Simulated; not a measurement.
# Zr3As: the cost of one run

Program: an electronic-structure code. Level of theory: DFT PBE, scalar-relativistic, plane waves, PAW. These are calculated values, not measurements.

**1. The structure to begin with**

It takes space group I4/mmm (No. 139, tetragonal). The conventional cell has a = 3.969 Å, b = 3.969 Å, c = 8.866 Å, α = 90.00°, β = 90.00°, γ = 90.00°. Zr (site symmetry 4/mmm) is surrounded by 4 As at 2.81 Å and 8 Zr at 2.98 Å. Zr (site symmetry -4m2) is surrounded by 8 Zr at 2.81 to 2.98 Å and 4 As at 2.98 Å. As (site symmetry 4/mmm) has 12 Zr at 2.81 to 2.98 Å as nearest neighbours.

Structure file:

```cif
data_structure
_symmetry_space_group_name_H-M 'P 1'
_symmetry_Int_Tables_number 1
_cell_length_a 5.2466
_cell_length_b 5.2466
_cell_length_c 5.2466
_cell_angle_alpha 135.550
_cell_angle_beta 135.550
_cell_angle_gamma 64.676
_cell_volume 69.83
loop_
_atom_site_label
_atom_site_type_symbol
_atom_site_fract_x
_atom_site_fract_y
_atom_site_fract_z
_atom_site_occupancy
Zr1 Zr 0.50000 0.50000 0.00000 1
Zr2 Zr 0.25000 0.75000 0.50000 1
Zr3 Zr 0.75000 0.25000 0.50000 1
As1 As 0.00000 0.00000 0.00000 1
```

This is candidate A: TiAl3 (D0_22) type (I4/mmm, No. 139).

(A quick probe on a coarse mesh, which set the mesh and smearing, is not shown.)

**3. A loose first relaxation (candidate A)**

File input.yaml:

```yaml
crystal:
  lattice:
    - [-1.9844842044, 1.9844842044, 4.4328738073]
    - [1.9844842044, -1.9844842044, 4.4328738073]
    - [1.9844842044, 1.9844842044, -4.4328738073]
  atoms:
    - { symbol: Zr, position: [0.5, 0.5, 0.0] }
    - { symbol: Zr, position: [0.25, 0.75, 0.5] }
    - { symbol: Zr, position: [0.75, 0.25, 0.5] }
    - { symbol: As, position: [0.0, 0.0, 0.0] }
basis:
  ecutwfc: 420
kpoints:
  mp_grid: { grid: [6, 6, 6] }
hamiltonian:
  xc: pbe
scf:
  occupations: { method: gaussian, width: 0.1 }
  lower_state_search: "off"
output:
  forces: true
  stress: true
  eigenvalues: true
relax:
  adjacent_minimum: "off"
  f_tol: 0.04
  max_steps: 70
  cell: { stress_tol: 0.4 }
```

The run is started by

```console
dft run input.yaml --threads 1 --pin off --max-ram 2560MiB --backend cpu --events-out ev --progress --plain --runs-dir out
```

Q: Estimate wall time and peak memory on 1 thread of Intel Xeon Platinum 8259CL at 2.50GHz (Skylake/Cascade Lake), shared host.

About 38 s, with a peak of 0.47 GiB.
